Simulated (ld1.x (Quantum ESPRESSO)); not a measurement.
# Pseudopotential generation for Au: TM, PBE

Aim: build the potential from the settings below, then test how well it stands in for the atom: other configurations, scattering, ghost states and the plane-wave cutoff that it needs.

Program: ld1.x (Quantum ESPRESSO) 7.5. Reference atom: PBE, scalar-relativistic, spherical and spin-unpolarised. All values are calculated.

## 1. Starting point

Typed settings, in words:

```
element                 : gold (Au, Z = 79)
type                    : norm-conserving Troullier–Martins (Kleinman–Bylander form)
frozen core             : [Xe]
valence charge          : 25
reference configuration : 4f14 5d9 6s2 6p0
partial waves           : 6s (bound): rc 1.85 bohr; 6p (bound, empty): rc 2.65 bohr; 5d (bound): rc 1.15 bohr; 4f (bound): rc 0.60 bohr
local potential         : the f channel
core correction         : Bessel-smoothed model core, default radius (core density twice the valence density)
```

The nodes and maxima of the atom's own shells, from an earlier all-electron run, set the scale for the radii.

All-electron outer shells of the reference configuration (PBE, scalar-relativistic, ld1.x):

```tsv
shell	level (eV)	outermost node (bohr)	outermost maximum (bohr)
5s	-111.29	0.48	0.84
4f	-84.16	–	0.37
5p	-62.53	0.52	0.96
5d	-8.95	0.56	1.20
6s	-6.66	1.11	2.27
6p	-1.10	1.31	3.38
```

## 2. The generation run

Input file Au.in:

```
 &input
   title='Au', zed=79., rel=1, dft='PBE', iswitch=3,
   config='[Xe] 4f14 5d9 6s2 6p0',
   nld=4, rlderiv=2.90, eminld=-8.0, emaxld=5.0, deld=0.04
 /
 &inputp
   pseudotype=2, tm=.true., lloc=3,
   nlcc=.true., new_core_ps=.true.,
   file_pseudopw='Au.UPF', file_wfcaegen='ae.wfc', file_wfcncgen='nc.wfc', file_beta='beta', file_chi='chi'
 /
4
6S  1  0   2.00   0.00  1.85  1.85  0.0
6P  2  1   0.00   0.00  2.65  2.65  0.0
5D  3  2   9.00   0.00  1.15  1.15  0.0
4F  4  3  14.00   0.00  0.60  0.60  0.0
 &test
   configts(1)='4f14 5d9 6s2 6p0'
 /
```

On the command line:

```console
$ ld1.x < Au.in > Au.out
```

What the program wrote to Au.out (without the banner and most projector matrices):

```text
     Program LD1 v.7.5
     --------------------------- All-electron run ----------------------------

     Au
     scalar relativistic calculation

     atomic number is 79.00
     dft =PBE   lsd =0 sic =0 latt =0  beta=0.20 tr2=1.0E-14
     Exchange-correlation= PBE
                           (   1   4   3   4   0   0   0)
     mesh =1279 r(mesh) = 100.03820 a.u. xmin = -7.00 dx = 0.01250
     1 Ry =  13.60569312 eV, c = 137.03599908

     n l     nl                  e(Ry)          e(Ha)          e(eV)
     1 0     1S 1( 2.00)     -5938.0695     -2969.0348    -80791.5515
     2 0     2S 1( 2.00)     -1047.8722      -523.9361    -14257.0278
     2 1     2P 1( 6.00)      -905.7629      -452.8815    -12323.5321
     3 0     3S 1( 2.00)      -247.4950      -123.7475     -3367.3410
     3 1     3P 1( 6.00)      -206.2848      -103.1424     -2806.6471
     4 0     4S 1( 2.00)       -53.8935       -26.9468      -733.2591
     4 1     4P 1( 6.00)       -40.3838       -20.1919      -549.4500
     3 2     3D 1(10.00)      -162.3127       -81.1563     -2208.3764
     5 0     5S 1( 2.00)        -8.1797        -4.0899      -111.2911
     5 1     5P 1( 6.00)        -4.5960        -2.2980       -62.5313
     4 2     4D 1(10.00)       -24.1770       -12.0885      -328.9449
     4 3     4F 1(14.00)        -6.1859        -3.0929       -84.1629
     5 2     5D 1( 9.00)        -0.6578        -0.3289        -8.9492
     6 0     6S 1( 2.00)        -0.4897        -0.2448        -6.6627
     6 1     6P 1( 0.00)        -0.0811        -0.0406        -1.1035

     final scf error:  4.6E-15 reached in  30 iterations

     Etot =  -38023.626287 Ry,  -19011.813143 Ha, -517337.790678 eV

     Ekin =   42556.107002 Ry,   21278.053501 Ha,  579005.332375 eV
     Encl =  -94611.163168 Ry,  -47305.581584 Ha,-1287250.452071 eV
     Eh   =   14755.668692 Ry,    7377.834346 Ha,  200761.100046 eV
     Exc  =    -724.238812 Ry,    -362.119406 Ha,   -9853.771029 eV

     normalization and overlap integrals

     s(1S/1S) =  1.000000  <r> =   0.0169  <r2> =    0.0004  r(max) =   0.0104
     s(2S/2S) =  1.000000  <r> =   0.0711  <r2> =    0.0060  r(max) =   0.0604
     s(2P/2P) =  1.000000  <r> =   0.0642  <r2> =    0.0050  r(max) =   0.0501
     s(3S/3S) =  1.000000  <r> =   0.1838  <r2> =    0.0386  r(max) =   0.1704
     s(3P/3P) =  1.000000  <r> =   0.1851  <r2> =    0.0397  r(max) =   0.1683
     s(4S/4S) =  1.000000  <r> =   0.4070  <r2> =    0.1869  r(max) =   0.3841
     s(4P/4P) =  1.000000  <r> =   0.4335  <r2> =    0.2136  r(max) =   0.4038
     s(3D/3D) =  1.000000  <r> =   0.1677  <r2> =    0.0329  r(max) =   0.1378
     s(5S/5S) =  1.000000  <r> =   0.9256  <r2> =    0.9611  r(max) =   0.8441
     s(5P/5P) =  1.000000  <r> =   1.0690  <r2> =    1.2929  r(max) =   0.9565
     s(4D/4D) =  1.000000  <r> =   0.4584  <r2> =    0.2428  r(max) =   0.4088
     s(4F/4F) =  1.000000  <r> =   0.4985  <r2> =    0.3013  r(max) =   0.3746
     s(5D/5D) =  1.000000  <r> =   1.5639  <r2> =    2.9315  r(max) =   1.1979
     s(6S/6S) =  1.000000  <r> =   2.7591  <r2> =    8.7619  r(max) =   2.2661
     s(6P/6P) =  1.000000  <r> =   4.6018  <r2> =   25.5167  r(max) =   3.3806

     ------------------------ End of All-electron run ------------------------

     --------------------- Generating NC pseudopotential ---------------------

      Generating local pot.: lloc=3, matching radius rcloc =   0.6000

      Computing core charge for nlcc:

       r > 0.28 : true rho core
      Core charge pseudized with two Bessel functions
      Integrated core pseudo-charge :  38.35

      Wfc   6S  rcut= 1.832  Using Troullier-Martins method

      Wfc   6P  rcut= 2.666  Using Troullier-Martins method

      Wfc   5D  rcut= 1.139  Using Troullier-Martins method

     ------------------- End of pseudopotential generation -------------------

     [... the all-electron block is printed once more ...]


     Computing logarithmic derivative in   2.89163
     Computing logarithmic derivative in   2.89163
     Computing the partial wave expansion
     R is outside the sphere for l=    0 j= 0.00
     R is outside the sphere for l=    1 j= 0.00
     R is outside the sphere for l=    2 j= 0.00
       no projector for channel:   3

     ---------------------- Testing the pseudopotential ----------------------

     Au
     scalar relativistic calculation

     atomic number is 79.00   valence charge is 25.00
     dft =PBE   lsd =0 sic =0 latt =0  beta=0.20 tr2=1.0E-14
     mesh =1279 r(mesh) = 100.03820 xmin = -7.00 dx = 0.01250

     n l     nl             e AE (Ry)        e PS (Ry)    De AE-PS (Ry)
     4 3     4F   1(14.00)       -6.18586       -6.18536       -0.00050
     3 2     5D   1( 9.00)       -0.65775       -0.65769       -0.00006
     1 0     6S   1( 2.00)       -0.48970       -0.48970       -0.00000
     2 1     6P   1( 0.00)       -0.08110       -0.08110       -0.00000

     eps = 7.9E-15  iter = 28

     Etot =  -38023.626287 Ry,  -19011.813143 Ha, -517337.790678 eV
     Etotps =  -917.875201 Ry,    -458.937600 Ha,  -12488.328307 eV

     Ekin =    1316.396054 Ry,     658.198027 Ha,   17910.480743 eV
     Encl =   -2581.474403 Ry,   -1290.737202 Ha,  -35122.748536 eV
     Ehrt =     628.312293 Ry,     314.156146 Ha,    8548.624244 eV
     Ecxc =    -299.075289 Ry,    -149.537645 Ha,   -4069.126609 eV
     (Ecc =    -203.682680 Ry,    -101.841340 Ha,   -2771.244042 eV)
     Epseu=      17.966145 Ry,       8.983072 Ha,     244.441851 eV

     ---------------------- End of pseudopotential test ----------------------
```

Wall time 2.4 s (1 thread of Neoverse-V2, shared host). This counts the later configuration tests of the new file too.

All-electron and pseudo partial waves u(r) = r·R(r), from the program's wave files:

| r (bohr) | 4f AE | 4f PS | 5d AE | 5d PS |
| --- | --- | --- | --- | --- |
| 0.132 | 0.4591 | 0.2171 | 0.2469 | 0.0062 |
| 0.265 | 1.2648 | 1.2606 | -0.2981 | 0.0469 |
| 0.398 | 1.4490 | 1.5133 | -0.3884 | 0.1408 |
| 0.530 | 1.2614 | 1.2622 | -0.0849 | 0.2826 |
| 0.663 | 0.9815 | 0.9815 | 0.2844 | 0.4530 |
| 0.795 | 0.7265 | 0.7265 | 0.5730 | 0.6224 |
| 0.928 | 0.5220 | 0.5220 | 0.7581 | 0.7644 |
| 1.060 | 0.3701 | 0.3701 | 0.8517 | 0.8518 |
| 1.193 | 0.2593 | 0.2593 | 0.8802 | 0.8802 |
| 1.325 | 0.1813 | 0.1813 | 0.8658 | 0.8658 |
| 1.458 | 0.1262 | 0.1262 | 0.8256 | 0.8256 |
| 1.590 | 0.0881 | 0.0881 | 0.7719 | 0.7719 |
| 1.723 | 0.0613 | 0.0613 | 0.7118 | 0.7118 |
| 1.855 | 0.0429 | 0.0429 | 0.6507 | 0.6507 |
| 1.988 | 0.0300 | 0.0300 | 0.5907 | 0.5907 |
| 2.120 | 0.0210 | 0.0210 | 0.5342 | 0.5342 |
| 2.252 | 0.0148 | 0.0148 | 0.4816 | 0.4816 |
| 2.385 | 0.0104 | 0.0104 | 0.4328 | 0.4328 |
| 2.518 | 0.0073 | 0.0073 | 0.3883 | 0.3883 |
| 2.650 | 0.0051 | 0.0051 | 0.3483 | 0.3483 |
| 2.782 | 0.0036 | 0.0036 | 0.3120 | 0.3120 |
| 2.915 | 0.0026 | 0.0026 | 0.2791 | 0.2791 |
| 3.048 | 0.0018 | 0.0018 | 0.2496 | 0.2496 |
| 3.180 | 0.0013 | 0.0013 | 0.2232 | 0.2232 |
| 3.312 | 0.0009 | 0.0009 | 0.1997 | 0.1997 |
| 3.445 | 0.0006 | 0.0006 | 0.1784 | 0.1784 |

(Part 1 of 2 ends here.)
